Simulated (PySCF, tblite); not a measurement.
# C₄H₈AlBr: geometry, infrared bands and NMR shifts

Aim: predict the infrared bands and NMR shifts of C₄H₈AlBr (`CC/[C]([AlH2])=C\Br`).

The runs use tblite 0.8.0 and PySCF 2.14.0, with density-fitted response routines of our own; the level of theory stands in each step. All values are computed, except where a source is named. Atoms count from 0, in the outputs and in this text.

### Step 1. Starting geometry

14 atoms, charge 0, multiplicity 1; geometry from: force field or distance geometry start.

Bonds of the start (Å): C0–C1 1.50, C1–C2 1.50, C2–Al3 1.96, C2–C4 1.33, C4–Br5 1.93, C0–H6 1.09, C0–H7 1.10, C0–H8 1.11, C1–H9 1.13, C1–H10 1.09, Al3–H11 1.61, Al3–H12 1.58, C4–H13 1.10.

### Step 2. Optimising the geometry with GFN2-xTB

What the job is given:

```
{"job": {"kind": "relax", "xc": "GFN2-xTB", "basis": "xTB"}, "charge": 0, "multiplicity": 1}
C     -1.359700    -1.016700    -0.430800
C     -0.860400    -0.003300     0.560800
C      0.489400     0.512300     0.155200
Al     2.049900    -0.642900    -0.097200
C      0.561600     1.824400    -0.047100
Br    -0.990500     2.940000     0.184900
H     -1.458300    -1.983800     0.052600
H     -0.599900    -1.084500    -1.229700
H     -2.298700    -0.611600    -0.865800
H     -0.664600    -0.574000     1.519000
H     -1.600100     0.757000     0.789400
H      2.634800    -1.308700     1.248800
H      2.600000    -1.111600    -1.498100
H      1.495700     2.302900    -0.364400
```

Run with:

```bash
> OMP_NUM_THREADS=1 python probes_run.py task.json out
```

The driver reads the jobs from task.json and runs them one after another.

Standard output:

```text
step      E/eV     max force
  0    -482.58642    2.704
  1    -482.73492    1.025
  2    -482.80816    0.908
  3    -482.89551    0.725
  4    -482.94370    0.709
  5    -482.97165    0.445
  6    -482.98354    0.315
  7    -482.98980    0.259
  8    -482.99573    0.207
  9    -483.00021    0.171
 10    -483.00339    0.125
 11    -483.00593    0.128
 12    -483.00819    0.133
 13    -483.01040    0.142
 14    -483.01218    0.111
 15    -483.01358    0.103
 16    -483.01493    0.090
 17    -483.01637    0.109
 18    -483.01775    0.098
 19    -483.01904    0.085
 20    -483.02042    0.103
 21    -483.02229    0.139
 22    -483.02507    0.219
 23    -483.02896    0.250
 24    -483.03382    0.206
 25    -483.03952    0.202
 26    -483.04614    0.234
 27    -483.05385    0.276
 28    -483.06240    0.295
 29    -483.07105    0.271
 30    -483.06423    0.594
 31    -483.08632    0.324
 32    -483.09375    0.260
 33    -483.10818    0.246
 34    -483.11871    0.223
 35    -483.12783    0.311
 36    -483.13627    0.263
 37    -483.14224    0.353
 38    -483.15168    0.206
 39    -483.16014    0.210
 40    -483.16417    0.207
 41    -483.16879    0.162
 42    -483.17177    0.141
 43    -483.17389    0.106
 44    -483.17516    0.111
 45    -483.17651    0.102
 46    -483.17807    0.130
 47    -483.17951    0.113
 48    -483.18043    0.068
 49    -483.18090    0.058
 50    -483.18128    0.054
 51    -483.18180    0.074
 52    -483.18260    0.087
 53    -483.18350    0.078
 54    -483.18425    0.065
 55    -483.18484    0.062
 56    -483.18551    0.078
 57    -483.18662    0.089
 58    -483.18820    0.105
 59    -483.18983    0.100
 60    -483.19117    0.089
 61    -483.19236    0.102
 62    -483.19395    0.142
 63    -483.19650    0.188
 64    -483.19963    0.183
 65    -483.20227    0.161
 66    -483.20332    0.119
 67    -483.20489    0.084
 68    -483.20577    0.070
 69    -483.20719    0.067
 70    -483.20763    0.066
 71    -483.20816    0.046
 72    -483.20851    0.047
 73    -483.20886    0.053
 74    -483.20923    0.064
 75    -483.20983    0.078
 76    -483.21069    0.077
 77    -483.21165    0.062
 78    -483.21237    0.058
 79    -483.21282    0.048
 80    -483.21320    0.047
 81    -483.21364    0.054
 82    -483.21420    0.068
 83    -483.21496    0.069
 84    -483.21600    0.078
 85    -483.21732    0.086
 86    -483.21866    0.085
 87    -483.21957    0.098
 88    -483.21988    0.112
 89    -483.22094    0.051
 90    -483.22148    0.042
 91    -483.22221    0.044
 92    -483.22263    0.053
 93    -483.22316    0.048
 94    -483.22367    0.055
 95    -483.22438    0.062
 96    -483.22487    0.066
 97    -483.22533    0.067
 98    -483.22596    0.065
 99    -483.22674    0.060
100    -483.22740    0.051
101    -483.22789    0.049
102    -483.22824    0.052
103    -483.22858    0.050
104    -483.22906    0.048
105    -483.22960    0.071
106    -483.23024    0.079
107    -483.23085    0.050
108    -483.23124    0.036
109    -483.23142    0.036
110    -483.23156    0.034
111    -483.23177    0.042
112    -483.23216    0.048
113    -483.23284    0.065
114    -483.23366    0.076
115    -483.23440    0.066
116    -483.23507    0.063
117    -483.23591    0.060
118    -483.23694    0.055
119    -483.23791    0.069
120    -483.23850    0.064
121    -483.23886    0.040
122    -483.23904    0.022
123    -483.23917    0.018
124    -483.23923    0.018
125    -483.23928    0.014
126    -483.23934    0.016
127    -483.23944    0.021
128    -483.23957    0.025
129    -483.23971    0.029
130    -483.23990    0.034
131    -483.24018    0.036
132    -483.24063    0.044
133    -483.24127    0.044
134    -483.24202    0.045
135    -483.24271    0.051
136    -483.24322    0.047
137    -483.24255    0.093
138    -483.24364    0.039
139    -483.24380    0.047
140    -483.24411    0.050
141    -483.24431    0.041
142    -483.24476    0.057
143    -483.24546    0.063
144    -483.24658    0.114
145    -483.24733    0.198
146    -483.24941    0.132
147    -483.24910    0.245
148    -483.24988    0.145
149    -483.25372    0.107
150    -483.25632    0.131
151    -483.25809    0.155
152    -483.26086    0.093
153    -483.26360    0.258
154    -483.26598    0.176
155    -483.26860    0.198
156    -483.27118    0.199
157    -483.27308    0.078
158    -483.27483    0.065
159    -483.27038    0.394
160    -483.27663    0.076
161    -483.27731    0.062
162    -483.27804    0.071
163    -483.27844    0.050
164    -483.27874    0.033
165    -483.27892    0.031
166    -483.27912    0.042
167    -483.27951    0.048
168    -483.27982    0.064
169    -483.28034    0.064
170    -483.28098    0.058
171    -483.28164    0.074
172    -483.28217    0.062
173    -483.28231    0.075
174    -483.28275    0.037
175    -483.28291    0.032
176    -483.28310    0.027
177    -483.28316    0.016
178    -483.28320    0.012
179    -483.28322    0.012
180    -483.28323    0.011
181    -483.28325    0.013
182    -483.28326    0.013
183    -483.28328    0.010
```

Hardware: 1 thread of Arm Neoverse N1, shared host.

The steps of the relaxation: (not every step is listed)

```tsv
step	energy from step 0 (eV)	largest force (eV/Å)
0	0.0000	2.7041
1	-0.1485	1.0255
2	-0.2217	0.9083
3	-0.3091	0.7252
4	-0.3573	0.7089
5	-0.3852	0.4454
6	-0.3971	0.3152
7	-0.4034	0.2591
8	-0.4093	0.2071
25	-0.4531	0.2019
42	-0.5854	0.1414
59	-0.6034	0.1000
76	-0.6243	0.0766
93	-0.6367	0.0477
110	-0.6451	0.0340
127	-0.6530	0.0207
144	-0.6602	0.1137
161	-0.6909	0.0616
178	-0.6968	0.0122
179	-0.6968	0.0115
180	-0.6968	0.0106
181	-0.6968	0.0127
182	-0.6968	0.0130
183	-0.6969	0.0100
```

Distances of close pairs at the start and the end, largest changes first:

```tsv
bond	before (Å)	after (Å)	change (Å)
Al3–H11	1.612	1.543	-0.068
C2–Al3	1.958	2.000	+0.042
C1–H9	1.132	1.095	-0.038
Al3–H12	1.576	1.551	-0.025
C0–C1	1.503	1.523	+0.020
C0–H8	1.111	1.093	-0.018
C4–H13	1.096	1.085	-0.012
C0–H7	1.105	1.094	-0.011
```

The final coordinates are the input of the step that follows.

### Step 3. Vibrational analysis with GFN2-xTB

What the job is given:

```
{"job": {"kind": "ir", "xc": "GFN2-xTB", "basis": "xTB"}, "charge": 0, "multiplicity": 1}
C     -1.164331    -1.384839     0.138049
C     -1.071310     0.113003     0.396163
C      0.296378     0.596850     0.008477
Al     1.762797    -0.541007    -0.736408
C      0.692837     1.859507     0.124148
Br    -0.388025     3.289361     0.799403
H     -2.139297    -1.779044     0.414612
H     -0.393743    -1.906360     0.712558
H     -0.987501    -1.587627    -0.921635
H     -1.256648     0.332009     1.452510
H     -1.830683     0.648234    -0.182348
H      1.719242    -2.058442    -1.014519
H      3.076002     0.220474    -1.053794
H      1.683605     2.197407    -0.159382
```

Standard output:

```text
mode    cm-1     km/mol
  1      49.9      0.60
  2     106.4      0.18
  3     124.0      1.26
  4     125.2      5.42
  5     128.6      1.42
  6     230.7      1.75
  7     245.7      1.61
  8     395.8      0.06
  9     407.7     10.50
 10     494.4     79.91
 11     598.2      0.47
 12     622.4    147.44
 13     658.3      4.03
 14     737.7      3.65
 15     795.6    452.28
 16     819.4      0.61
 17     947.4     16.65
 18    1061.9      3.67
 19    1087.6      3.09
 20    1099.0      0.09
 21    1214.6    104.94
 22    1227.8      0.86
 23    1311.5      3.71
 24    1397.9      4.90
 25    1457.8      2.14
 26    1467.8      4.10
 27    1473.5      5.69
 28    1591.8    173.88
 29    1761.4    282.85
 30    1799.8    438.15
 31    2935.1      8.89
 32    2953.5     28.08
 33    2957.8     32.67
 34    2967.8     38.57
 35    2983.8     13.70
 36    3038.5     26.76
```

Hardware: 1 thread of Arm Neoverse N1, shared host.

The strongest bands and the atoms that carry them (share of the mass-weighted mode):

```tsv
cm⁻¹	km/mol	atoms
494	79.9	H12 46 %, H11 33 %
622	147.4	H12 41 %, H11 39 %, Al3 13 %
796	452.3	H11 46 %, H12 42 %
1215	104.9	H13 63 %, C2 20 %
1592	173.9	C2 56 %, C4 41 %
1761	282.9	H12 96 %
1800	438.1	H11 95 %
2968	38.6	H8 56 %, H7 33 %
```

### Step 4. NMR shieldings: PBE0/pcSseg-1

Same as in step 3 but for these lines:

```diff
@@ -1,2 +1,2 @@
-{"job": {"kind": "ir", "xc": "GFN2-xTB", "basis": "xTB"}, "charge": 0, "multiplicity": 1}
+{"job": {"kind": "nmr", "xc": "PBE0", "basis": "pcSseg-1"}, "charge": 0, "multiplicity": 1}
 C     -1.164331    -1.384839     0.138049
```

Method: GIAO PBE0/pcSseg-1 NMR shielding, non-relativistic, gas phase.

Standard output:

```text
coarse grid: 54184 points
cycle   1  E = -2972.8274029120  dE = -8.014e-01  |g| = 7.727e-01  |ddm| = 3.485e+00
cycle   2  E = -2972.8064033698  dE =  2.100e-02  |g| = 5.936e-01  |ddm| = 7.559e-01
cycle   3  E = -2972.8545788847  dE = -4.818e-02  |g| = 2.773e-01  |ddm| = 7.138e-01
cycle   4  E = -2972.8743719332  dE = -1.979e-02  |g| = 5.980e-02  |ddm| = 3.075e-01
cycle   5  E = -2972.8751110604  dE = -7.391e-04  |g| = 1.573e-02  |ddm| = 5.358e-02
cycle   6  E = -2972.8751762612  dE = -6.520e-05  |g| = 4.061e-03  |ddm| = 2.106e-02
cycle   7  E = -2972.8751806805  dE = -4.419e-06  |g| = 1.459e-03  |ddm| = 6.206e-03
final grid: 112776 points
cycle   8  E = -2972.8752192410  dE =  3.750e-07  |g| = 1.908e-03  |ddm| = 3.125e-03
cycle   9  E = -2972.8752182172  dE =  1.024e-06  |g| = 2.739e-03  |ddm| = 4.483e-03
cycle  10  E = -2972.8752201208  dE = -1.904e-06  |g| = 3.216e-04  |ddm| = 2.811e-03
cycle  11  E = -2972.8752201471  dE = -2.625e-08  |g| = 3.352e-05  |ddm| = 2.539e-04
cycle  12  E = -2972.8752201474  dE = -3.110e-10  |g| = 1.044e-05  |ddm| = 4.906e-05
converged SCF energy = -2972.8752201474

GIAO shielding tensors (ppm)
atom      isotropic    diamagn.    paramagn.     s11        s22        s33       span
  0 C      160.456     247.592     -87.135    150.524    160.328    170.517     19.992
  1 C      156.642     244.792     -88.150    149.734    154.897    165.295     15.561
  2 C       11.057     258.036    -246.979    -81.026    -25.079    139.275    220.301
  3 Al     298.820     796.061    -497.240    233.524    294.584    368.353    134.828
  4 C       36.030     250.358    -214.329    -65.063     63.416    109.736    174.800
  5 Br    2019.946    3122.669   -1102.723   1361.884   2060.834   2637.121   1275.236
  6 H       29.889      28.402       1.487     25.260     27.733     36.674     11.414
  7 H       30.063      30.467      -0.404     26.734     28.193     35.261      8.527
  8 H       30.059      30.447      -0.388     26.761     28.139     35.276      8.515
  9 H       29.267      29.396      -0.129     23.676     31.010     33.117      9.441
 10 H       29.281      29.385      -0.104     23.723     30.960     33.160      9.437
 11 H       26.158      29.128      -2.970     23.171     25.701     29.602      6.431
 12 H       26.655      29.554      -2.899     24.198     25.516     30.250      6.052
 13 H       24.507      29.879      -5.372     18.368     25.431     29.722     11.354
```

It took 45 s on 1 thread of Arm Neoverse N1, shared host; peak memory 0.75 GiB.

Shifts follow as δ = σ(reference) − σ, with reference shieldings (ppm) from runs at the same level and on the same kind of geometry: 1H TMS 31.72, 13C TMS 186.9, 27Al AlH4- 490.0, 79Br HBr 2622. The references are single molecules in the gas phase. Shifts against hydride references such as AlH4− lie on their own scale. Atoms listed in one row are averaged.

```tsv
atoms	environment	σ (ppm)	δ (ppm)
C2	fully substituted alkene carbon	11.1	175.9
C4	alkene CH	36.0	150.9
C1	allylic sp3 CH2	156.6	30.3
C0	methyl carbon	160.5	26.5
H13	hydrogen on an alkene CH	24.51	7.21
H11, H12	hydrogen on an aluminium bonded to C	26.41	5.31
H9, H10	hydrogen on an allylic sp3 CH2	29.27	2.44
H6, H7, H8	hydrogen on a methyl carbon	30.00	1.71
Al3	aluminium bonded to C, 2 H	298.8	191.1
Br5	bromine bonded to C	2020	602
```

Charges from the same density, by scheme (e):

```tsv
atoms	Mulliken	IAO	Hirshfeld	ESP fit
C0	-0.28	-0.40	-0.12	-0.30
C1	-0.15	-0.25	-0.08	0.09
C2	-0.53	-0.31	-0.14	-0.05
Al3	0.78	0.70	0.51	0.84
C4	-0.04	-0.19	-0.05	-0.46
Br5	-0.13	-0.02	-0.03	-0.03
```

Mayer bond orders: C0–C1 1.06, C1–C2 1.01, C2–Al3 0.79, C2–C4 1.81, C4–Br5 1.04.

### Step 5. What came out

```
                                                              quantity                         value
                             strongest single infrared mode (GFN2-xTB)          796 cm⁻¹, 452 km/mol
                                          zero-point energy (GFN2-xTB)                 61.9 kcal/mol
                                13C shifts against TMS (PBE0/pcSseg-1)  175.9, 150.9, 30.3, 26.5 ppm
1H shifts against TMS (PBE0/pcSseg-1, means over atoms taken as alike)    7.21, 5.31, 2.44, 1.71 ppm
                             27Al shifts against AlH4- (PBE0/pcSseg-1)                     191.1 ppm
                               79Br shifts against HBr (PBE0/pcSseg-1)                       602 ppm
```

Over 183 steps the energy fell by 0.697 eV; of the close pairs, Al3–H11 changed most, 1.612 to 1.543 Å. No mode is imaginary among the 36: a minimum at this level. The strongest single mode, at 796 cm⁻¹, moves mainly H11 and H12. GFN2-xTB is a fitted tight-binding method: band positions and strengths are rough. Its intensities can rank the bands wrongly. C4 stands next to heavy halogen, whose spin-orbit shielding this run leaves out, so the computed shift lies too far downfield, most of all for carbon beside Br or I. H13 (hydrogen on an alkene CH) lies farthest downfield among hydrogen, at 7.21 ppm; attached to an sp2 carbon and in the plane of the double bond. At PBE0/pcSseg-1: Shielding is most anisotropic at Br5 (span 1275 ppm, paramagnetic term -1103 ppm). Spin-orbit coupling is left out, which matters for shieldings and couplings at and beside the heavy atoms.
